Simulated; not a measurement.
# ScW3: a trial structure relaxed, part 2 of 3

Aim: relax a trial structure of ScW3 and see where it ends.

DFT PBE, scalar-relativistic, plane waves, PAW. The steps go on from the part before.

## (3) Coarse relaxation

The input, input.yaml:

```yaml
crystal:
  lattice:
    - [5.24854949, 0.0, 0.0]
    - [0.0, 5.24854949, 0.0]
    - [0.0, 0.0, 5.24854949]
  atoms:
    - { symbol: Sc, position: [0.0, 0.0, 0.0] }
    - { symbol: Sc, position: [0.5, 0.5, 0.5] }
    - { symbol: W, position: [0.25, 0.0, 0.5] }
    - { symbol: W, position: [0.5, 0.75, 0.0] }
    - { symbol: W, position: [0.75, 0.0, 0.5] }
    - { symbol: W, position: [0.5, 0.25, 0.0] }
    - { symbol: W, position: [0.0, 0.5, 0.75] }
    - { symbol: W, position: [0.0, 0.5, 0.25] }
basis:
  ecutwfc: 420
kpoints:
  mp_grid: { grid: [4, 4, 4] }
hamiltonian:
  xc: pbe
scf:
  occupations: { method: gaussian, width: 0.1 }
  lower_state_search: "off"
output:
  forces: true
  stress: true
  eigenvalues: true
relax:
  adjacent_minimum: "off"
  f_tol: 0.04
  max_steps: 70
  cell: { stress_tol: 0.4 }
```

Run with:

```sh
$ dft run input.yaml --threads 1 --pin off --max-ram 2560MiB --backend cpu --events-out ev --progress --plain --runs-dir out
```

Standard output:

```text
Warning: RAYON_NUM_THREADS=1 ignored (pool sized by the plan → 1); use --threads N
Engine: dft, x86_64-unknown-linux-gnu
Pseudopotentials: kind: paw
Pseudopotential: Sc, paw, valence charge 11, recommended cutoff 420 eV (normal), Sc.paw
Pseudopotential: W, paw, valence charge 14, recommended cutoff 420 eV (normal), W.paw
Functional definition: PBE
  parameter kappa = 0.804
  parameter beta = 0.06672455060314922
  exchange = pbe_x(kappa = kappa, mu = beta*pi^2/3)
  correlation = pbe_c(beta = beta)
Crystal: 8 atoms, lattice volume = 144.583 Å³
Basis set: ecut = 420 eV, 2801 PW (Γ), exchange–correlation on 72×72×72 points (8 copies of the dense FFT grid, shifted against one another)
Bands: 64, of which v1, the nominal top of the filled ones, is band 53 counted from 1 (52 counted from 0)
Symmetry: 48 space group operations
Space group: Pm-3n (ITA 223), of the structure as read, at distance tolerance 5.2e-5 Å
k-points: 10 of 64
Non-local potential: Sc, projectors of the file, l = 0: 3, l = 1: 2, l = 2: 3, l = 3: 1
Non-local potential: W, projectors of the file, l = 0: 3, l = 1: 2, l = 2: 2, l = 3: 1
PAW form: soft (Blöchl's): semilocal exchange-correlation on the pseudo side does not see the compensation charge
PAW one-centre angular grid: Sc, 590 points (default); XC on 64 Gauss nodes
PAW one-centre angular grid: W, 590 points (default); XC on 64 Gauss nodes
Initial density: superposition of atomic densities (neutral atoms: chi_scale 0, normalization atom), corrected by the library's trained network
Initial wavefunctions: pseudopotential atomic-orbital guess
Functional: x = pbe(κ = 0.804, μ = 0.2195149727645171), c = pbe(β = 0.06672455060314922)
SCF iter   1: F=—  HF=-66577.882235 eV  |F-HF|=—  |Δ(HF+E_count)|=         —  Δρ=6.60e-3  dr2=6.93e-2  ethr=1.77e-3  ⟨swp⟩=5.0  Hψ=2358  notcnv=0
preconditioner: auto → Resta (q_TF=auto, 2.591 Å⁻¹)  ε∞=26.1  [insulator: Δε(μ)=0.203 eV  Ē_g=3.993 eV  σ=0.100 eV  W_gap=0.73  n_scr=32 (ndim 8)  ℏωp=20.0 eV  f_vac=0.000  D(μ)=2.47/eV (n_scr^D=18)  ε∞_Penn≈26.1]
SCF iter   2: F=—  HF=-66577.874760 eV  |F-HF|=—  |Δ(HF+E_count)|=   7.48e-3  Δρ=3.77e-3  dr2=2.05e-2  ethr=6.54e-5  ⟨swp⟩=1.3  Hψ=760  notcnv=0
SCF iter   3: F=—  HF=-66577.872286 eV  |F-HF|=—  |Δ(HF+E_count)|=   2.47e-3  Δρ=4.75e-4  dr2=2.99e-4  ethr=1.94e-5  ⟨swp⟩=2.0  Hψ=811  notcnv=0
SCF iter   4: F=—  HF=-66577.872278 eV  |F-HF|=—  |Δ(HF+E_count)|=   7.61e-6  Δρ=1.05e-4  dr2=8.91e-6  ethr=2.82e-7  ⟨swp⟩=2.0  Hψ=812  notcnv=0
SCF iter   5: F=—  HF=-66577.871995 eV  |F-HF|=—  |Δ(HF+E_count)|=   2.84e-4  Δρ=1.66e-5  dr2=4.97e-7  ethr=8.41e-9  ⟨swp⟩=2.0  Hψ=1080  notcnv=0
SCF iter   6: F=-66577.871995 eV  HF=-66577.871995 eV  |F-HF|=7.60e-9  |Δ(HF+E_count)|=   1.20e-8  Δρ=3.86e-6  dr2=1.79e-8  ethr=9.43e-11  ⟨swp⟩=10.5  Hψ=2501  notcnv=0
SCF 1 converged in 6 iterations: F = -66577.871995 eV  dr2 = 1.79e-8
relax step   1: F+E_penalty+E_count = -66577.87199456 eV  Δ(F+E_penalty+E_count) = +0.000e0 eV  max|allowed force component| = 8.377e-18 eV/Å  Δτ_max = 0.0000 Å  P = -10.084 GPa  Ω = 144.583 Å³  (6 SCF iters, dr2 threshold 1.00e-7 eV, accepted)
Crystal: 8 atoms, lattice volume = 124.452 Å³
Basis set: ecut = 420 eV, 2469 PW (Γ), exchange–correlation on 72×72×72 points (8 copies of the dense FFT grid, shifted against one another)
Initial density: handed on by an earlier stage of this run
Initial wavefunctions: those handed on with the density
iter 1 solved again at ethr=2.52e-4 eV; its pass at ethr=3.10e-3 eV (dr2=2.68e-1 eV) is discarded
SCF iter   1: F=—  HF=-66577.230433 eV  |F-HF|=—  |Δ(HF+E_count)|=         —  Δρ=1.08e-2  dr2=2.70e-1  ethr=2.52e-4  ⟨swp⟩=1.1  Hψ=3347  notcnv=0
preconditioner: auto → Resta (q_TF=auto, 2.656 Å⁻¹)  ε∞=23.4  [insulator: Δε(μ)=0.253 eV  Ē_g=4.556 eV  σ=0.100 eV  W_gap=0.80  n_scr=32 (ndim 8)  ℏωp=21.6 eV  f_vac=0.000  D(μ)=2.64/eV (n_scr^D=18)  ε∞_Penn≈23.4]
SCF iter   2: F=—  HF=-66577.194067 eV  |F-HF|=—  |Δ(HF+E_count)|=   3.64e-2  Δρ=5.08e-3  dr2=5.84e-2  ethr=2.52e-4  ⟨swp⟩=2.2  Hψ=854  notcnv=0
SCF iter   3: F=—  HF=-66577.183574 eV  |F-HF|=—  |Δ(HF+E_count)|=   1.05e-2  Δρ=8.52e-4  dr2=8.95e-4  ethr=5.51e-5  ⟨swp⟩=2.0  Hψ=933  notcnv=0
SCF iter   4: F=—  HF=-66577.183512 eV  |F-HF|=—  |Δ(HF+E_count)|=   6.19e-5  Δρ=1.46e-4  dr2=2.28e-5  ethr=8.44e-7  ⟨swp⟩=2.0  Hψ=849  notcnv=0
SCF iter   5: F=—  HF=-66577.183341 eV  |F-HF|=—  |Δ(HF+E_count)|=   1.71e-4  Δρ=1.85e-5  dr2=3.32e-7  ethr=7.55e-10  ⟨swp⟩=6.6  Hψ=3100  notcnv=0
SCF iter   6: F=-66577.183341 eV  HF=-66577.183341 eV  |F-HF|=5.54e-9  |Δ(HF+E_count)|=   4.29e-8  Δρ=2.71e-6  dr2=1.02e-8  ethr=3.13e-10  ⟨swp⟩=2.0  Hψ=1972  notcnv=0
SCF 2 converged in 6 iterations: F = -66577.183341 eV  dr2 = 1.02e-8
relax step   2: F+E_penalty+E_count = -66577.18334101 eV  Δ(F+E_penalty+E_count) = +6.887e-1 eV  max|allowed force component| = 4.270e-17 eV/Å  Δτ_max = 0.0000 Å  P = +25.612 GPa  Ω = 124.452 Å³  energy of the carried Pulay correction = +7.283e-3 eV  (6 SCF iters, dr2 threshold 8.00e-7 eV, rejected (line search))
Crystal: 8 atoms, lattice volume = 138.267 Å³
Basis set: ecut = 420 eV, 2721 PW (Γ), exchange–correlation on 72×72×72 points (8 copies of the dense FFT grid, shifted against one another)
iter 1 solved again at ethr=1.38e-4 eV; its pass at ethr=3.10e-3 eV (dr2=1.46e-1 eV) is discarded
SCF iter   1: F=—  HF=-66578.139265 eV  |F-HF|=—  |Δ(HF+E_count)|=         —  Δρ=7.55e-3  dr2=1.53e-1  ethr=1.38e-4  ⟨swp⟩=1.1  Hψ=2893  notcnv=0
preconditioner: auto → Resta (q_TF=auto, 2.610 Å⁻¹)  ε∞=25.0  [insulator: Δε(μ)=0.257 eV  Ē_g=4.176 eV  σ=0.100 eV  W_gap=0.75  n_scr=32 (ndim 8)  ℏωp=20.5 eV  f_vac=0.000  D(μ)=2.32/eV (n_scr^D=18)  ε∞_Penn≈25.0]
SCF iter   2: F=—  HF=-66578.116933 eV  |F-HF|=—  |Δ(HF+E_count)|=   2.23e-2  Δρ=3.41e-3  dr2=3.04e-2  ethr=1.38e-4  ⟨swp⟩=2.1  Hψ=851  notcnv=0
SCF iter   3: F=—  HF=-66578.111955 eV  |F-HF|=—  |Δ(HF+E_count)|=   4.98e-3  Δρ=6.70e-4  dr2=2.91e-4  ethr=2.87e-5  ⟨swp⟩=2.0  Hψ=862  notcnv=0
SCF iter   4: F=—  HF=-66578.112003 eV  |F-HF|=—  |Δ(HF+E_count)|=   4.78e-5  Δρ=9.49e-5  dr2=1.37e-5  ethr=2.74e-7  ⟨swp⟩=2.0  Hψ=1111  notcnv=0
SCF iter   5: F=—  HF=-66578.111684 eV  |F-HF|=—  |Δ(HF+E_count)|=   3.19e-4  Δρ=1.49e-5  dr2=1.68e-7  ethr=1.29e-8  ⟨swp⟩=2.0  Hψ=850  notcnv=0
SCF iter   6: F=—  HF=-66578.111680 eV  |F-HF|=—  |Δ(HF+E_count)|=   3.79e-6  Δρ=2.68e-6  dr2=6.45e-9  ethr=1.58e-10  ⟨swp⟩=2.0  Hψ=1115  notcnv=0
SCF iter   7: F=-66578.111680 eV  HF=-66578.111680 eV  |F-HF|=1.02e-10  |Δ(HF+E_count)|=   1.48e-9  Δρ=4.05e-7  dr2=2.20e-10  ethr=4.83e-12  ⟨swp⟩=7.0  Hψ=2469  notcnv=0
SCF 3 converged in 7 iterations: F = -66578.111680 eV  dr2 = 2.20e-10
relax step   3: F+E_penalty+E_count = -66578.11167984 eV  Δ(F+E_penalty+E_count) = -2.397e-1 eV  max|allowed force component| = 8.558e-17 eV/Å  Δτ_max = 0.0000 Å  P = -1.630 GPa  Ω = 138.267 Å³  energy of the carried Pulay correction = +2.103e-3 eV  (7 SCF iters, accepted)
Crystal: 8 atoms, lattice volume = 137.112 Å³
iter 1 solved again at ethr=8.94e-7 eV; its pass at ethr=3.10e-3 eV (dr2=9.48e-4 eV) is discarded
SCF iter   1: F=—  HF=-66578.117977 eV  |F-HF|=—  |Δ(HF+E_count)|=         —  Δρ=6.21e-4  dr2=1.05e-3  ethr=8.94e-7  ⟨swp⟩=2.0  Hψ=2688  notcnv=0
preconditioner: auto → Resta (q_TF=auto, 2.614 Å⁻¹)  ε∞=25.1  [insulator: Δε(μ)=0.235 eV  Ē_g=4.188 eV  σ=0.100 eV  W_gap=0.75  n_scr=32 (ndim 8)  ℏωp=20.6 eV  f_vac=0.000  D(μ)=2.40/eV (n_scr^D=18)  ε∞_Penn≈25.1]
SCF iter   2: F=—  HF=-66578.117837 eV  |F-HF|=—  |Δ(HF+E_count)|=   1.40e-4  Δρ=2.76e-4  dr2=1.96e-4  ethr=8.94e-7  ⟨swp⟩=2.0  Hψ=742  notcnv=0
SCF iter   3: F=—  HF=-66578.117475 eV  |F-HF|=—  |Δ(HF+E_count)|=   3.62e-4  Δρ=5.31e-5  dr2=3.28e-6  ethr=1.85e-7  ⟨swp⟩=2.0  Hψ=832  notcnv=0
iter 4 did not close the SCF: its close was put off for the readings that it lacked (scf_convergence_deferred on its scf_iter line)
SCF iter   4: F=-66578.117475 eV  HF=-66578.117475 eV  |F-HF|=4.41e-8  |Δ(HF+E_count)|=   1.53e-8  Δρ=8.95e-6  dr2=8.98e-8  ethr=3.10e-9  ⟨swp⟩=2.0  Hψ=843  notcnv=0
iter 5 did not close the SCF: its close was put off for the readings that it lacked (scf_convergence_deferred on its scf_iter line)
SCF iter   5: F=-66578.117475 eV  HF=-66578.117475 eV  |F-HF|=2.46e-9  |Δ(HF+E_count)|=   1.63e-9  Δρ=1.29e-6  dr2=3.70e-9  ethr=8.47e-11  ⟨swp⟩=2.0  Hψ=852  notcnv=0
SCF iter   6: F=-66578.117475 eV  HF=-66578.117475 eV  |F-HF|=8.73e-11  |Δ(HF+E_count)|=  2.04e-10  Δρ=2.17e-7  dr2=9.00e-11  ethr=3.49e-12  ⟨swp⟩=1.1  Hψ=1545  notcnv=0
SCF 4 converged in 6 iterations: F = -66578.117475 eV  dr2 = 9.00e-11
relax step   4: F+E_penalty+E_count = -66578.11747498 eV  Δ(F+E_penalty+E_count) = -5.795e-3 eV  max|allowed force component| = 9.259e-17 eV/Å  Δτ_max = 0.0000 Å  P = +0.147 GPa  Ω = 137.112 Å³  energy of the carried Pulay correction = +2.504e-3 eV  (6 SCF iters, dr2 threshold 8.00e-7 eV, accepted)
Initial wavefunctions: pseudopotential atomic-orbital guess (no wavefunctions were taken with the density)
iter 1 solved again at ethr=1.60e-8 eV; its pass at ethr=3.10e-3 eV (dr2=1.70e-5 eV) is discarded
SCF iter   1: F=—  HF=-66578.115172 eV  |F-HF|=—  |Δ(HF+E_count)|=         —  Δρ=1.36e-4  dr2=3.52e-6  ethr=1.60e-8  ⟨swp⟩=3.9  Hψ=4272  notcnv=0
preconditioner: auto → Resta (q_TF=auto, 2.614 Å⁻¹)  ε∞=25.1  [insulator: Δε(μ)=0.237 eV  Ē_g=4.189 eV  σ=0.100 eV  W_gap=0.75  n_scr=32 (ndim 8)  ℏωp=20.6 eV  f_vac=0.000  D(μ)=2.39/eV (n_scr^D=18)  ε∞_Penn≈25.1]
SCF iter   2: F=—  HF=-66578.114865 eV  |F-HF|=—  |Δ(HF+E_count)|=   3.07e-4  Δρ=7.25e-5  dr2=1.00e-6  ethr=3.32e-9  ⟨swp⟩=2.0  Hψ=1164  notcnv=0
iter 3 did not close the SCF: its close was put off for the readings that it lacked (scf_convergence_deferred on its scf_iter line)
SCF iter   3: F=-66578.114866 eV  HF=-66578.114866 eV  |F-HF|=5.09e-10  |Δ(HF+E_count)|=   4.73e-7  Δρ=3.31e-6  dr2=4.89e-9  ethr=9.46e-10  ⟨swp⟩=3.0  Hψ=1178  notcnv=0
iter 4 did not close the SCF: its close was put off for the readings that it lacked (scf_convergence_deferred on its scf_iter line)
SCF iter   4: F=-66578.114866 eV  HF=-66578.114866 eV  |F-HF|=1.46e-11  |Δ(HF+E_count)|=   1.96e-9  Δρ=6.29e-7  dr2=2.75e-10  ethr=4.61e-12  ⟨swp⟩=2.0  Hψ=836  notcnv=0
iter 5 did not close the SCF: its close was put off for the readings that it lacked (scf_convergence_deferred on its scf_iter line)
SCF iter   5: F=-66578.114866 eV  HF=-66578.114866 eV  |F-HF|=4.37e-11  |Δ(HF+E_count)|=  4.37e-11  Δρ=9.27e-8  dr2=9.03e-12  ethr=1.00e-12  ⟨swp⟩=1.0  Hψ=640  notcnv=0
SCF iter   6: F=-66578.114866 eV  HF=-66578.114866 eV  |F-HF|=1.46e-11  |Δ(HF+E_count)|=  4.37e-11  Δρ=1.17e-8  dr2=9.79e-14  ethr=1.00e-12  ⟨swp⟩=1.7  Hψ=1387  notcnv=0
SCF 5 converged in 6 iterations: F = -66578.114866 eV  dr2 = 9.79e-14
relax step   5: F+E_penalty+E_count = -66578.11486585 eV  Δ(F+E_penalty+E_count) = +2.609e-3 eV  max|allowed force component| = 9.772e-17 eV/Å  Δτ_max = 0.0000 Å  P = +0.146 GPa  Ω = 137.112 Å³  stress off target by 1.46e-1 GPa  SCF on the basis re-selected at this cell (its energy is not comparable with the rows above)  (6 SCF iters)
basis re-selected at this cell: Δ(F+E_penalty+E_count) = +2.609e-3 eV, ΔP = -0.001 GPa vs the last step (what re-selecting the basis moved, of the pressure what is left beyond the Pulay correction that the steps carried, after the strain that the cell walked since its last selection, with what the two solves' SCF thresholds leave and, on support functions, any second-order correction that the steps lacked; it is no measure of the basis error at this ecutwfc). This SCF's stress stands 1.46e-1 GPa from its target on what of the cell is left free (relax.cell.stress_tol is 4.00e-1 GPa) and its largest allowed force component is 9.77e-17 eV/Å (relax.f_tol is 4.00e-2 eV/Å): within both
SCF converged after 6 iterations
Free energy (F): -66578.114866 eV
Harris-Foulkes:  -66578.114866 eV  (|F-HF|=1.46e-11)
Internal energy: -66578.102916 eV  (E = F + TS)
E sigma→0 (E₀):  -66578.108891 eV
Entropy (-TS):   -0.011950 eV (-1.494 meV/atom)
Fermi energy:    18.580830 eV
--- Per-component energies (eV) ---
  E_band       = -895.017013
  E_kinetic    = 3218.480875
  E_local      = -5419.261974  (includes V_loc(G=0)·N_el)
  E_nonlocal   = 173.228461
  E_hartree    = 1901.355150
  E_xc         = -1807.728195
  E_vxc        = -1688.015415  (∫ρ·V_xc dr)
  E_paw        = -53286.397729  (= ΣΔE_a)
  E_vpaw       = -982.158907  (= ΣTr[D̂ρ^β])
  E_aug_tail   = -0.000361  (compensation charges beyond the density's cutoff)
  E_ewald      = -11357.779143
  E_smearing   = -0.011950  (= −TS)
  E_closure    = 0.000000  (closes the sum)
  Σ components = -66578.114866   (vs F -66578.114866, Δ=0.00e0)
--- Forces (eV/Å), atoms counted from 1 ---
  atom   1  Sc    -0.00000000    -0.00000000     0.00000000
  atom   2  Sc    -0.00000000     0.00000000    -0.00000000
  atom   3  W      0.00000000     0.00000000    -0.00000000
  atom   4  W     -0.00000000     0.00000000    -0.00000000
  atom   5  W     -0.00000000    -0.00000000     0.00000000
  atom   6  W      0.00000000    -0.00000000     0.00000000
  atom   7  W     -0.00000000     0.00000000     0.00000000
  atom   8  W      0.00000000    -0.00000000    -0.00000000
  max |Σ_I F_I| component: 3.24e-17 eV/Å
--- Stress (GPa, compression-positive) ---
        0.146427       0.000000      -0.000000
        0.000000       0.146427       0.000000
        0.000000       0.000000       0.146427
  P = ⅓ Tr σ = 0.1464 GPa (1.464 kbar)
--- Band table (eV; the first three rows and the last of 10) ---
  k-point 0: bands = ["-55.0682", "-55.0417", "-55.0417", "-54.9279", "-54.9279", "-54.9279", "-29.5999", "-29.5984", "-20.0542", "-20.0542", "-19.9355", "-19.4463", "-19.4463", "-19.4463", "-19.1671", "-19.1671", "-19.1671", "-19.1655", "-19.1655", "-19.1655", "-19.0846", "-19.0846", "-19.0846", "-18.5355", "-18.5355", "-18.5355", "-8.3327", "-8.3327", "-8.3327", "-8.3311", "-8.3311", "-8.3311", "10.6310", "13.7281", "13.7281", "14.9114", "14.9114", "14.9114", "15.4716", "15.6454", "16.4221", "16.4221", "16.4221", "16.4891", "16.5827", "16.5827", "16.5827", "17.0682", "17.0682", "17.0682", "17.4462", "17.4462", "18.8949", "18.8949", "20.4786", "20.4786", "20.4786", "20.5472", "20.5472", "20.5472", "21.1410", "21.1410", "21.1410", "21.6794"]
  k-point 1: bands = ["-55.0614", "-55.0445", "-55.0280", "-54.9458", "-54.9279", "-54.9279", "-29.6002", "-29.5990", "-20.0477", "-20.0064", "-19.7989", "-19.4395", "-19.4395", "-19.3973", "-19.2099", "-19.2099", "-19.2010", "-19.1537", "-19.1177", "-19.1177", "-19.0970", "-19.0970", "-19.0965", "-18.7678", "-18.5357", "-18.5357", "-8.3401", "-8.3379", "-8.3321", "-8.3321", "-8.3282", "-8.3282", "11.1400", "13.4183", "14.1690", "14.4716", "15.0481", "15.0481", "15.6720", "15.9034", "15.9034", "15.9229", "15.9615", "16.5266", "16.5985", "16.6108", "16.6108", "16.8018", "17.7574", "17.8832", "17.8832", "17.9753", "18.8159", "19.2124", "19.5297", "19.5297", "19.8122", "20.6696", "20.6696", "20.7205", "20.8985", "21.2370", "21.4957", "21.4957"]
  k-point 2: bands = ["-55.0518", "-55.0518", "-54.9882", "-54.9882", "-54.9279", "-54.9279", "-29.6000", "-29.6000", "-20.0269", "-20.0269", "-19.4332", "-19.4332", "-19.3147", "-19.3147", "-19.2810", "-19.2810", "-19.2215", "-19.2215", "-19.1252", "-19.1252", "-19.1218", "-19.1218", "-19.0883", "-19.0883", "-18.5360", "-18.5360", "-8.3460", "-8.3460", "-8.3321", "-8.3321", "-8.3247", "-8.3247", "12.3793", "12.3793", "14.2150", "14.2150", "15.3271", "15.3271", "15.3829", "15.3829", "15.7176", "15.7176", "16.5902", "16.5902", "16.9877", "16.9877", "17.0051", "17.0051", "18.0033", "18.0033", "18.1227", "18.1227", "18.7703", "18.7703", "19.5190", "19.5190", "19.9110", "19.9110", "20.1648", "20.1648", "20.8171", "20.8171", "21.2757", "21.2757"]
  k-point 9: bands = ["-54.9895", "-54.9895", "-54.9895", "-54.9895", "-54.9895", "-54.9895", "-29.6018", "-29.6018", "-19.3678", "-19.3678", "-19.3574", "-19.3574", "-19.3574", "-19.3574", "-19.3574", "-19.3574", "-19.1656", "-19.1656", "-19.1656", "-19.1656", "-19.1656", "-19.1656", "-19.1344", "-19.1344", "-19.1344", "-19.1344", "-8.3382", "-8.3382", "-8.3382", "-8.3382", "-8.3382", "-8.3382", "14.5348", "14.5348", "14.5348", "14.5348", "14.5348", "14.5348", "15.8782", "15.8782", "16.8480", "16.8480", "16.8480", "16.8480", "16.8480", "16.8480", "16.8947", "16.8947", "16.8947", "16.8947", "17.8860", "17.8860", "17.8860", "17.8860", "17.8860", "17.8860", "20.4792", "20.4792", "20.4792", "20.4792", "20.4792", "20.4792", "21.9761", "21.9761"]
--- Relaxed structure (4 steps of the walk, 3 accepted, 1 SCFs on fresh bases) ---
  F+E_penalty+E_count = -66578.11486585 eV   max|allowed force component| = 9.772e-17 eV/Å   (the final SCF, on the basis selected at the relaxed cell)
  cell:  # Å, volume = 137.1115 Å³
    - [5.156535025291938, -7.703719777548943e-34, 5.135813185032629e-34]
    - [-7.703719777548943e-34, 5.156535025291938, 0.0]
    - [5.135813185032629e-34, 0.0, 5.156535025291938]
  atoms:
    - { symbol: Sc, position: [-9.511070984474949e-36, 1.9470073098517006e-36, 1.720055537537699e-36] }
    - { symbol: Sc, position: [0.5, 0.5, 0.5] }
    - { symbol: W, position: [0.25, -1.7540983033847996e-34, 0.5] }
    - { symbol: W, position: [0.5, 0.7499999999999999, 1.720055537537691e-36] }
    - { symbol: W, position: [0.7499999999999999, 1.181463147346207e-34, 0.5] }
    - { symbol: W, position: [0.5, 0.25, -1.0511450507174837e-35] }
    - { symbol: W, position: [2.911552342186206e-36, 0.5, 0.7499999999999999] }
    - { symbol: W, position: [-1.4632416899192975e-37, 0.5, 0.25] }
```

Wall time 40 s (1 thread of Intel Xeon at 2.70GHz, shared host); peak memory 0.46 GiB.

Step by step:

| step | E - E(step 1) (eV/cell) | largest force component (eV/Å) | pressure (GPa) | volume (Å³) |
| --- | --- | --- | --- | --- |
| 1 | 0.0000 | 0.0000 | -10.08 | 144.58 |
| 2 | 0.6887 | 0.0000 | 25.61 | 124.45 |
| 3 | -0.2397 | 0.0000 | -1.63 | 138.27 |
| 4 | -0.2455 | 0.0000 | 0.15 | 137.11 |
| 5 | -0.2429 | 0.0000 | 0.15 | 137.11 |

Step 1 is the start. Step 5 repeats the geometry before it on a plane-wave basis chosen anew for that cell, so its energy need not be comparable with the rows above. Step 2 was tried and not accepted.

|  | before | after | change |
| --- | --- | --- | --- |
| a (Å) | 5.249 | 5.157 | -1.8 % |
| b (Å) | 5.249 | 5.157 | -1.8 % |
| c (Å) | 5.249 | 5.157 | -1.8 % |
| volume (Å³/atom) | 18.07 | 17.14 | -5.2 % |
| shortest distance (Å) | 2.624 | 2.578 | -1.8 % |
| space group (0.01 Å) | Pm-3n | Pm-3n | same |

Forces and stress were held to the start's 48 operations: a distortion of lower symmetry was not tested.

(Part 2 of 3 ends here.)
